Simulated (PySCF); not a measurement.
**F2MoS (triplet) under other conditions**

One physical setting of the base script is moved in each run, with the edits that it forces.

Method: each script names its method and basis; program: PySCF 2.14.0.

2 further runs of the same task are left out: 2 that didn't finish.

## 1. Starting geometry

F2MoS (triplet): 4 atoms, charge 0, spin multiplicity 3.

Bond lengths: Mo1–S2 2.107 Å, Mo1–F3 1.868 Å, Mo1–F4 1.868 Å. Angles: S2–Mo1–F3 120.2°, S2–Mo1–F4 120.2°, F3–Mo1–F4 119.7°.

Geometry (Å):

```xyz
4
charge 0, multiplicity 3
Mo    0.0944    0.1635    0.0000
S    -0.9589   -1.6608    0.0000
F     1.9621    0.1688    0.0000
F    -0.8348    1.7837    0.0000
```

## 2. The run that the others are compared with

The input, input.py:

```python
from pyscf import gto, scf, mp

mol = gto.M(
    atom='Mo 0.0944 0.1635 0; S -0.9589 -1.6608 0; F 1.9621 0.1688 0; F -0.8348 1.7837 0',
    basis='crenbl',
    ecp={'Mo': 'crenbl', 'S': 'crenbl', 'F': 'crenbl'},
    charge=0,
    spin=2,
    verbose=4,
)
mf = scf.UHF(mol)
mf.level_shift = 0.3
mf = mf.newton()
mf.kernel()
mp.MP2(mf).kernel()
mf.dip_moment()
print('orbital energies (hartree):', [e[max(0, n-3):n+3].round(4) for e, n in zip(mf.mo_energy, mol.nelec)])
```

The run is started by

```
> python input.py
```

Output:

```text
PySCF version 2.14.0

[INPUT] verbose = 4
[INPUT] num. atoms = 4
[INPUT] num. electrons = 34
[INPUT] charge = 0
[INPUT] spin (= nelec alpha-beta = 2S) = 2
[INPUT] symmetry False subgroup None
[INPUT] Mole.unit = angstrom
[INPUT] Symbol           X                Y                Z      unit          X                Y                Z       unit  Magmom
[INPUT]  1 Mo     0.094400000000   0.163500000000   0.000000000000 AA    0.178390146159   0.308970221366   0.000000000000 Bohr   0.0
[INPUT]  2 S     -0.958900000000  -1.660800000000   0.000000000000 AA   -1.812058380845  -3.138457147678   0.000000000000 Bohr   0.0
[INPUT]  3 F      1.962100000000   0.168800000000   0.000000000000 AA    3.707831629009   0.318985769827   0.000000000000 Bohr   0.0
[INPUT]  4 F     -0.834800000000   1.783700000000   0.000000000000 AA   -1.577543368787   3.370704488387   0.000000000000 Bohr   0.0

nuclear repulsion = 97.5587709823919
number of shells = 38
number of NR pGTOs = 88
number of NR cGTOs = 88
basis = crenbl
ecp = {'Mo': 'crenbl', 'S': 'crenbl', 'F': 'crenbl'}

******** <class 'pyscf.soscf.newton_ah.SecondOrderUHF'> ********
method = SecondOrderUHF
initial guess = minao
damping factor = 0
level_shift factor = 0.3
DIIS = <class 'pyscf.scf.diis.CDIIS'>
diis_start_cycle = 1
diis_space = 8
diis_damp = 0
SCF conv_tol = 1e-09
SCF conv_tol_grad = None
SCF max_cycles = 50
direct_scf = True
direct_scf_tol = 1e-13
number electrons alpha = 18  beta = 16
******** <class 'pyscf.scf.uhf.UHF'> Newton solver flags ********
SCF tol = 1e-09
conv_tol_grad = None
max. SCF cycles = 50
direct_scf = True
direct_scf_tol = 1e-13
max_cycle_inner = 12
max_stepsize = 0.05
ah_start_tol = 1e+09
ah_level_shift = 0
ah_conv_tol = 1e-12
ah_lindep = 1e-14
ah_start_cycle = 1
ah_max_cycle = 40
ah_grad_trust_region = 2.5
kf_interval = 4
kf_trust_region = 5
canonicalization = True
Set conv_tol_grad to 3.16228e-05
[... the frontier-level lines of each cycle are left out ...]

Initial guess E= -124.755375524446  |g|= 1.199
macro= 0  E= -125.118903718375  delta_E= -0.363528  |g|= 0.446065  3 KF 16 JK
macro= 1  E= -125.141784452629  delta_E= -0.0228807  |g|= 0.00371503  4 KF 14 JK
macro= 2  E= -125.141792041006  delta_E= -7.58838e-06  |g|= 0.000156567  2 KF 11 JK
macro= 3  E= -125.141792041006  delta_E= 2.84217e-13  |g|= 8.90127e-06  1 KF 2 JK
Canonicalize SCF orbitals
macro X = 4  E=-125.141792041006  |g|= 8.90127e-06  total 11 KF 48 JK
converged SCF energy = -125.141792041006  <S^2> = 2.7006806  2S+1 = 3.4355091

******** <class 'pyscf.mp.ump2.UMP2'> ********
nocc = (np.int64(18), np.int64(16)), nmo = (88, 88)
E(UMP2) = -125.726160622333  E_corr = -0.584368581326746
E(SCS-UMP2) = -125.690288134458  E_corr = -0.548496093452402
E_corr(same-spin) = -0.176245620161184
E_corr(oppo-spin) = -0.408122961165562
Dipole moment(X, Y, Z, Debye): -0.61821, -1.07102,  0.00000
orbital energies (hartree): [array([-0.4664, -0.4314, -0.4251, -0.0409,  0.0346,  0.0402]), array([-0.5034, -0.4967, -0.465 ,  0.016 ,  0.0486,  0.0686])]
```

It took 8 s on 1 thread, shared host.

It gives: E(SCF) = -125.141792 Eh, 4 macro-iterations, E(MP2) − E(SCF) = -0.58437 Eh, ⟨S²⟩ = 2.701, μ = 1.24 D (of the SCF density).

⟨S²⟩ = 2.70 against 2.00 for a pure state: the determinant is spin-contaminated. No search for the lowest state was made; open d or f shells can end in a higher solution. The triplet is typed in the script; nothing here shows that it is the ground state.

## 3. Charge +2

Edit 1 changes charge: 0 → 2.

Changes to input.py since step 2:

```diff
@@ -6,3 +6,3 @@
     ecp={'Mo': 'crenbl', 'S': 'crenbl', 'F': 'crenbl'},
-    charge=0,
+    charge=2,
     spin=2,
```

The run is started by

```
> python input.py
```

Output:

```text
[... 4 set-up lines left out, the same as in an earlier log ...]
[INPUT] num. electrons = 32
[INPUT] charge = 2
[... 30 set-up lines left out, the same as in an earlier log ...]
number electrons alpha = 17  beta = 15
[... 19 set-up lines left out, the same as in an earlier log ...]
[... the frontier-level lines of each cycle are left out ...]
[... 1 set-up line left out, the same as in an earlier log ...]
[... 1 set-up line left out, the same as in an earlier log ...]
Initial guess E= -123.46180354059  |g|= 1.35356
macro= 0  E= -124.031802553303  delta_E= -0.569999  |g|= 0.584627  3 KF 16 JK
macro= 1  E= -124.06756579504  delta_E= -0.0357632  |g|= 0.0445989  3 KF 14 JK
macro= 2  E= -124.075386082837  delta_E= -0.00782029  |g|= 0.000861228  5 KF 21 JK
macro= 3  E= -124.075386254695  delta_E= -1.71858e-07  |g|= 3.80616e-05  2 KF 12 JK
macro= 4  E= -124.075386254695  delta_E= 8.52651e-14  |g|= 8.51328e-06  1 KF 2 JK
Canonicalize SCF orbitals
macro X = 5  E=-124.075386254695  |g|= 8.51328e-06  total 15 KF 71 JK
converged SCF energy = -124.075386254695  <S^2> = 2.0064789  2S+1 = 3.0043162

******** <class 'pyscf.mp.ump2.UMP2'> ********
nocc = (np.int64(17), np.int64(15)), nmo = (88, 88)
E(UMP2) = -124.76934391873  E_corr = -0.693957664035531
E(SCS-UMP2) = -124.732672479128  E_corr = -0.657286224433473
E_corr(same-spin) = -0.202457275856728
E_corr(oppo-spin) = -0.491500388178803

WARN: System has nonzero charge 2; the dipole moment is origin-dependent.
Location of origin: [0. 0. 0.]

Dipole moment(X, Y, Z, Debye): -3.29756, -5.71160,  0.00000
orbital energies (hartree): [array([-1.0262, -1.0068, -0.9954, -0.5951, -0.5722, -0.4931]), array([-1.0734, -0.9993, -0.9662, -0.6053, -0.5669, -0.5493])]
```

It took 9.5 s on 1 thread, shared host.

Result: E(SCF) = -124.075386 Eh (+29.0184 eV from the base), 5 macro-iterations, E(MP2) − E(SCF) = -0.69396 Eh, ⟨S²⟩ = 2.006.

The dipole of an ion depends on the origin.

## 4. Charge +1 (quartet)

Edit 2 changes charge: 0 → 1; spin (2S): 2 → 3.

Changes to input.py since step 2:

```diff
@@ -6,4 +6,4 @@
     ecp={'Mo': 'crenbl', 'S': 'crenbl', 'F': 'crenbl'},
-    charge=0,
-    spin=2,
+    charge=1,
+    spin=3,
     verbose=4,
```

The run is started by

```
> python input.py
```

Output:

```text
[... 4 set-up lines left out, the same as in an earlier log ...]
[INPUT] num. electrons = 33
[INPUT] charge = 1
[INPUT] spin (= nelec alpha-beta = 2S) = 3
[... 29 set-up lines left out, the same as in an earlier log ...]
number electrons alpha = 18  beta = 15
[... 22 set-up lines left out, the same as in an earlier log ...]
[... 1 set-up line left out, the same as in an earlier log ...]
Initial guess E= -124.349275384764  |g|= 1.20628
macro= 0  E= -124.717627048947  delta_E= -0.368352  |g|= 0.176293  3 KF 18 JK
macro= 1  E= -124.73325393694  delta_E= -0.0156269  |g|= 0.0249125  3 KF 12 JK
macro= 2  E= -124.733423519812  delta_E= -0.000169583  |g|= 0.000181024  3 KF 14 JK
macro= 3  E= -124.733423519812  delta_E= 1.42109e-13  |g|= 9.75573e-06  1 KF 2 JK
Canonicalize SCF orbitals
macro X = 4  E=-124.733423519812  |g|= 9.75573e-06  total 11 KF 51 JK
converged SCF energy = -124.733423519812  <S^2> = 4.1243102  2S+1 = 4.1829703

******** <class 'pyscf.mp.ump2.UMP2'> ********
nocc = (np.int64(18), np.int64(15)), nmo = (88, 88)
E(UMP2) = -125.331268216428  E_corr = -0.597844696616211
E(SCS-UMP2) = -125.295471631513  E_corr = -0.562048111701395
E_corr(same-spin) = -0.179267912582375
E_corr(oppo-spin) = -0.418576784033836

WARN: System has nonzero charge 1; the dipole moment is origin-dependent.
Location of origin: [0. 0. 0.]

Dipole moment(X, Y, Z, Debye): -2.54474, -4.40774,  0.00000
orbital energies (hartree): [array([-0.7295, -0.7224, -0.7007, -0.3198, -0.2272, -0.2194]), array([-0.8379, -0.7576, -0.7557, -0.3594, -0.2125, -0.2009])]
```

Run time: 7.6 s. Hardware: 1 thread, shared host.

Outcome: E(SCF) = -124.733424 Eh (+11.1123 eV from the base), 4 macro-iterations, E(MP2) − E(SCF) = -0.59784 Eh, ⟨S²⟩ = 4.124.

⟨S²⟩ = 4.12 against 3.75 for a pure state: the determinant is spin-contaminated. The dipole of an ion depends on the origin.

## 5. Coordinates × 1.03

Edit 3 changes geometry: coordinates × 1 → coordinates × 1.03.

Changes to input.py since step 2:

```diff
@@ -3,3 +3,3 @@
 mol = gto.M(
-    atom='Mo 0.0944 0.1635 0; S -0.9589 -1.6608 0; F 1.9621 0.1688 0; F -0.8348 1.7837 0',
+    atom='Mo 0.0972 0.1684 0; S -0.9877 -1.7106 0; F 2.021 0.1739 0; F -0.8598 1.8372 0',
     basis='crenbl',
```

The run is started by

```
> python input.py
```

Output:

```text
[... 10 set-up lines left out, the same as in an earlier log ...]
[INPUT]  1 Mo     0.097200000000   0.168400000000   0.000000000000 AA    0.183681379308   0.318229879377   0.000000000000 Bohr   0.0
[INPUT]  2 S     -0.987700000000  -1.710600000000   0.000000000000 AA   -1.866482493233  -3.232565508681   0.000000000000 Bohr   0.0
[INPUT]  3 F      2.021000000000   0.173900000000   0.000000000000 AA    3.819136497746   0.328623373062   0.000000000000 Bohr   0.0
[INPUT]  4 F     -0.859800000000   1.837200000000   0.000000000000 AA   -1.624786521901   3.471804836051   0.000000000000 Bohr   0.0
[... 1 set-up line left out, the same as in an earlier log ...]
nuclear repulsion = 94.7171302549948
[... 40 set-up lines left out, the same as in an earlier log ...]
[... the frontier-level lines of each cycle are left out ...]
[... 1 set-up line left out, the same as in an earlier log ...]
[... 1 set-up line left out, the same as in an earlier log ...]
Initial guess E= -124.705386313884  |g|= 1.2314
macro= 0  E= -125.104800132432  delta_E= -0.399414  |g|= 0.703381  2 KF 14 JK
macro= 1  E= -125.150517048239  delta_E= -0.0457169  |g|= 0.0307723  4 KF 22 JK
macro= 2  E= -125.15089347292  delta_E= -0.000376425  |g|= 0.000152592  3 KF 14 JK
macro= 3  E= -125.150893472921  delta_E= -5.40012e-13  |g|= 7.64748e-06  1 KF 2 JK
Canonicalize SCF orbitals
macro X = 4  E=-125.150893472921  |g|= 7.64748e-06  total 11 KF 57 JK
converged SCF energy = -125.150893472921  <S^2> = 2.7993232  2S+1 = 3.4924623

******** <class 'pyscf.mp.ump2.UMP2'> ********
nocc = (np.int64(18), np.int64(16)), nmo = (88, 88)
E(UMP2) = -125.728274118997  E_corr = -0.577380646076602
E(SCS-UMP2) = -125.693260165227  E_corr = -0.542366692306019
E_corr(same-spin) = -0.173642403445274
E_corr(oppo-spin) = -0.403738242631329
Dipole moment(X, Y, Z, Debye): -0.81018, -1.40234,  0.00000
orbital energies (hartree): [array([-0.4787, -0.4394, -0.4229, -0.0465,  0.0155,  0.0189]), array([-0.5084, -0.5016, -0.468 ,  0.0137,  0.0474,  0.0663])]
```

It took 8.2 s on 1 thread, shared host.

Result: E(SCF) = -125.150893 Eh (-0.2477 eV from the base), 4 macro-iterations, E(MP2) − E(SCF) = -0.57738 Eh, ⟨S²⟩ = 2.799, μ = 1.62 D (of the SCF density).

⟨S²⟩ = 2.80 against 2.00 for a pure state: the determinant is spin-contaminated.

## 6. Coordinates × 3

Edit 4 changes geometry: coordinates × 1 → coordinates × 3.

Changes to input.py since step 2:

```diff
@@ -3,3 +3,3 @@
 mol = gto.M(
-    atom='Mo 0.0944 0.1635 0; S -0.9589 -1.6608 0; F 1.9621 0.1688 0; F -0.8348 1.7837 0',
+    atom='Mo 0.2832 0.4905 0; S -2.8767 -4.9824 0; F 5.8863 0.5064 0; F -2.5044 5.3511 0',
     basis='crenbl',
```

The run is started by

```
> python input.py
```

Output:

```text
[... 10 set-up lines left out, the same as in an earlier log ...]
[INPUT]  1 Mo     0.283200000000   0.490500000000   0.000000000000 AA    0.535170438477   0.926910664099   0.000000000000 Bohr   0.0
[INPUT]  2 S     -2.876700000000  -4.982400000000   0.000000000000 AA   -5.436175142536  -9.415371443033   0.000000000000 Bohr   0.0
[INPUT]  3 F      5.886300000000   0.506400000000   0.000000000000 AA   11.123494887027   0.956957309480   0.000000000000 Bohr   0.0
[INPUT]  4 F     -2.504400000000   5.351100000000   0.000000000000 AA   -4.732630106361  10.112113465160   0.000000000000 Bohr   0.0
[... 1 set-up line left out, the same as in an earlier log ...]
nuclear repulsion = 32.519590327464
[... 41 set-up lines left out, the same as in an earlier log ...]
[... the frontier-level lines of each cycle are left out ...]
[... 1 set-up line left out, the same as in an earlier log ...]
[... 1 set-up line left out, the same as in an earlier log ...]
[... 1 set-up line left out, the same as in an earlier log ...]
Initial guess E= -121.96139267765  |g|= 1.43177
macro= 0  E= -122.517997084376  delta_E= -0.556604  |g|= 1.88375  2 KF 14 JK
macro= 1  E= -123.399443541413  delta_E= -0.881446  |g|= 1.39146  3 KF 15 JK
macro= 2  E= -123.925351999291  delta_E= -0.525908  |g|= 1.10106  2 KF 14 JK
macro= 3  E= -124.194091764662  delta_E= -0.26874  |g|= 0.775231  2 KF 14 JK
macro= 4  E= -124.593583450638  delta_E= -0.399492  |g|= 0.400212  3 KF 16 JK
macro= 5  E= -124.726794231876  delta_E= -0.133211  |g|= 0.168161  3 KF 18 JK
macro= 6  E= -124.755194433545  delta_E= -0.0284002  |g|= 0.0255595  3 KF 12 JK
macro= 7  E= -124.757032820852  delta_E= -0.00183839  |g|= 0.00625858  4 KF 20 JK
macro= 8  E= -124.757176171346  delta_E= -0.00014335  |g|= 0.00721909  2 KF 8 JK
macro= 9  E= -124.76144514061  delta_E= -0.00426897  |g|= 0.0211928  3 KF 14 JK
[... 7 lines of further cycles left out ...]
macro= 17  E= -124.928672496708  delta_E= -1.93581e-05  |g|= 0.000617339  3 KF 10 JK
macro= 18  E= -124.928677144878  delta_E= -4.64817e-06  |g|= 0.00176717  3 KF 13 JK
macro= 19  E= -124.928683150232  delta_E= -6.00535e-06  |g|= 0.000372426  3 KF 13 JK
macro= 20  E= -124.92868340459  delta_E= -2.54359e-07  |g|= 0.00024785  1 KF 8 JK
macro= 21  E= -124.928684070326  delta_E= -6.65735e-07  |g|= 0.000606371  2 KF 8 JK
macro= 22  E= -124.928685190931  delta_E= -1.12061e-06  |g|= 2.33169e-05  3 KF 16 JK
macro= 23  E= -124.928685221161  delta_E= -3.02298e-08  |g|= 2.33169e-05  1 KF 9 JK
macro= 24  E= -124.928685256928  delta_E= -3.57669e-08  |g|= 3.85987e-05  1 KF 5 JK
macro= 25  E= -124.928685289277  delta_E= -3.23487e-08  |g|= 0.000198134  1 KF 5 JK
macro= 26  E= -124.928685289277  delta_E= 1.7053e-13  |g|= 6.3195e-06  1 KF 2 JK
Canonicalize SCF orbitals
macro X = 27  E=-124.928685289277  |g|= 6.3195e-06  total 64 KF 342 JK
converged SCF energy = -124.928685289277  <S^2> = 6.0075894  2S+1 = 5.0030348

******** <class 'pyscf.mp.ump2.UMP2'> ********
nocc = (np.int64(18), np.int64(16)), nmo = (88, 88)
E(UMP2) = -125.294816579435  E_corr = -0.366131290158003
E(SCS-UMP2) = -125.267373827043  E_corr = -0.338688537766383
E_corr(same-spin) = -0.116156550488331
E_corr(oppo-spin) = -0.249974739669672
Dipole moment(X, Y, Z, Debye): -0.05517, -0.09742, -0.00005
orbital energies (hartree): [array([-0.3397, -0.3397, -0.2351,  0.016 ,  0.0161,  0.0273]), array([-0.4797, -0.4797, -0.4229,  0.0376,  0.0557,  0.0592])]
```

Wall time 31 s (1 thread, shared host).

Result: E(SCF) = -124.928685 Eh (+5.7989 eV from the base), E(MP2) − E(SCF) = -0.36613 Eh, ⟨S²⟩ = 6.008, μ = 0.11 D (of the SCF density).

⟨S²⟩ = 6.01 against 2.00 for a pure state: the determinant is spin-contaminated.

## 7. Coordinates × 1.5

Edit 5 changes geometry: coordinates × 1 → coordinates × 1.5.

Changes to input.py since step 2:

```diff
@@ -3,3 +3,3 @@
 mol = gto.M(
-    atom='Mo 0.0944 0.1635 0; S -0.9589 -1.6608 0; F 1.9621 0.1688 0; F -0.8348 1.7837 0',
+    atom='Mo 0.1416 0.2453 0; S -1.4384 -2.4912 0; F 2.9432 0.2532 0; F -1.2522 2.6756 0',
     basis='crenbl',
```

The run is started by

```
> python input.py
```

Output:

```text
[... 10 set-up lines left out, the same as in an earlier log ...]
[INPUT]  1 Mo     0.141600000000   0.245300000000   0.000000000000 AA    0.267585219238   0.463549818356   0.000000000000 Bohr   0.0
[INPUT]  2 S     -1.438400000000  -2.491200000000   0.000000000000 AA   -2.718182057574  -4.707685721516   0.000000000000 Bohr   0.0
[INPUT]  3 F      2.943200000000   0.253200000000   0.000000000000 AA    5.561841929820   0.478478654740   0.000000000000 Bohr   0.0
[INPUT]  4 F     -1.252200000000   2.675600000000   0.000000000000 AA   -2.366315053180   5.056151218886   0.000000000000 Bohr   0.0
[... 1 set-up line left out, the same as in an earlier log ...]
nuclear repulsion = 65.0383581810631
[... 40 set-up lines left out, the same as in an earlier log ...]
[... the frontier-level lines of each cycle are left out ...]
[... 1 set-up line left out, the same as in an earlier log ...]
[... 1 set-up line left out, the same as in an earlier log ...]
Initial guess E= -123.455572544426  |g|= 1.44787
macro= 0  E= -124.016765639099  delta_E= -0.561193  |g|= 2.22949  2 KF 14 JK
macro= 1  E= -124.515363886639  delta_E= -0.498598  |g|= 1.38046  2 KF 14 JK
macro= 2  E= -124.79158143206  delta_E= -0.276218  |g|= 0.848483  2 KF 14 JK
macro= 3  E= -124.904517258037  delta_E= -0.112936  |g|= 0.22242  3 KF 18 JK
macro= 4  E= -124.9147433244  delta_E= -0.0102261  |g|= 0.0269866  3 KF 11 JK
macro= 5  E= -124.914862359728  delta_E= -0.000119035  |g|= 5.31171e-05  4 KF 25 JK
macro= 6  E= -124.914862359563  delta_E= 1.65073e-10  |g|= 1.70689e-05  1 KF 11 JK
Canonicalize SCF orbitals
macro X = 7  E=-124.914862359563  |g|= 1.70689e-05  total 18 KF 115 JK
converged SCF energy = -124.914862359563  <S^2> = 4.0922156  2S+1 = 4.1675967

******** <class 'pyscf.mp.ump2.UMP2'> ********
nocc = (np.int64(18), np.int64(16)), nmo = (88, 88)
E(UMP2) = -125.409364471485  E_corr = -0.494502111922243
E(SCS-UMP2) = -125.383264005338  E_corr = -0.468401645774978
E_corr(same-spin) = -0.14423179445967
E_corr(oppo-spin) = -0.350270317462573
Dipole moment(X, Y, Z, Debye): -5.32016, -9.21535, -0.00000
orbital energies (hartree): [array([-0.4576, -0.4169, -0.3789, -0.1451, -0.0815, -0.0671]), array([-0.4775, -0.4772, -0.4762, -0.035 ,  0.0143,  0.0241])]
```

Run time: 13 s. Hardware: 1 thread, shared host.

Result: E(SCF) = -124.914862 Eh (+6.1751 eV from the base), 7 macro-iterations, E(MP2) − E(SCF) = -0.49450 Eh, ⟨S²⟩ = 4.092, μ = 10.64 D (of the SCF density).

⟨S²⟩ = 4.09 against 2.00 for a pure state: the determinant is spin-contaminated.

## 8. Electric field -0.01 a.u.

Edit 6 changes electric field: none → -0.01 a.u.

Changes to input.py since step 2:

```diff
@@ -11,2 +11,7 @@
 mf = scf.UHF(mol)
+field = -0.01  # electric field along z, atomic units
+h = mf.get_hcore() + field*mol.intor('int1e_r')[2]
+mf.get_hcore = lambda *args: h
+e_nuc = mol.energy_nuc() - field*mol.atom_charges() @ mol.atom_coords()[:, 2]
+mf.energy_nuc = lambda *args: e_nuc
 mf.level_shift = 0.3
```

The run is started by

```
> python input.py
```

Output:

```text
[... 56 set-up lines left out, the same as in an earlier log ...]
[... the frontier-level lines of each cycle are left out ...]
[... 1 set-up line left out, the same as in an earlier log ...]
[... 1 set-up line left out, the same as in an earlier log ...]
Initial guess E= -124.752095862458  |g|= 1.20214
macro= 0  E= -125.119531213008  delta_E= -0.367435  |g|= 0.379432  3 KF 16 JK
macro= 1  E= -125.14327810114  delta_E= -0.0237469  |g|= 0.00751159  4 KF 15 JK
macro= 2  E= -125.143348670098  delta_E= -7.0569e-05  |g|= 6.09604e-05  3 KF 15 JK
macro= 3  E= -125.143348670098  delta_E= 0  |g|= 6.76599e-06  1 KF 2 JK
Canonicalize SCF orbitals
macro X = 4  E=-125.143348670098  |g|= 6.76599e-06  total 12 KF 53 JK
converged SCF energy = -125.143348670098  <S^2> = 2.7003158  2S+1 = 3.4352967

******** <class 'pyscf.mp.ump2.UMP2'> ********
nocc = (np.int64(18), np.int64(16)), nmo = (88, 88)
E(UMP2) = -125.728070267207  E_corr = -0.584721597108501
E(SCS-UMP2) = -125.692149624419  E_corr = -0.548800954320507
E_corr(same-spin) = -0.176382648703493
E_corr(oppo-spin) = -0.408338948405008
Dipole moment(X, Y, Z, Debye): -0.62190, -1.07743, -0.79263
orbital energies (hartree): [array([-0.4669, -0.4318, -0.4253, -0.0423,  0.032 ,  0.0384]), array([-0.5038, -0.4972, -0.4654,  0.0045,  0.0524,  0.0687])]
```

Wall time 7.9 s (1 thread, shared host).

Outcome: E(SCF) = -125.143349 Eh (-0.0424 eV from the base), 4 macro-iterations, E(MP2) − E(SCF) = -0.58472 Eh, ⟨S²⟩ = 2.700, μ = 1.48 D (of the SCF density).

## 9. Side by side

```
                      run  E(SCF) (hartree)  from base (eV)    cycles  gap, α spin (eV)  SCF dipole (D)               after the SCF
                     base       -125.141792               0   4 macro             10.45            1.24  MP2 correlation -15.901 eV
                charge +2       -124.075386        +29.0184   5 macro             10.89             n/a  MP2 correlation -18.884 eV
      charge +1 (quartet)       -124.733424        +11.1123   4 macro             10.36             n/a  MP2 correlation -16.268 eV
       coordinates × 1.03       -125.150893         -0.2477   4 macro             10.24            1.62  MP2 correlation -15.711 eV
          coordinates × 3       -124.928685         +5.7989  27 macro              6.83            0.11   MP2 correlation -9.963 eV
        coordinates × 1.5       -124.914862         +6.1751   7 macro              6.36           10.64  MP2 correlation -13.456 eV
electric field -0.01 a.u.       -125.143349         -0.0424   4 macro             10.42            1.48  MP2 correlation -15.911 eV
```

In words: Of the runs whose energies can be compared, “coordinates × 1.5” moves the SCF energy most (+6.175 eV). At the SCF level, going to the quartet with one electron fewer costs 11.11 eV at fixed geometry, which need not be the lowest ionisation. The dearest run is “coordinates × 3”, at 31 s against 8 s. With coordinates × 3 the frontier gap moves by over 1.5 eV, which can mean another electronic state rather than the bond length alone. With coordinates × 1.5 the frontier gap moves by over 1.5 eV, which can mean another electronic state rather than the bond length alone.
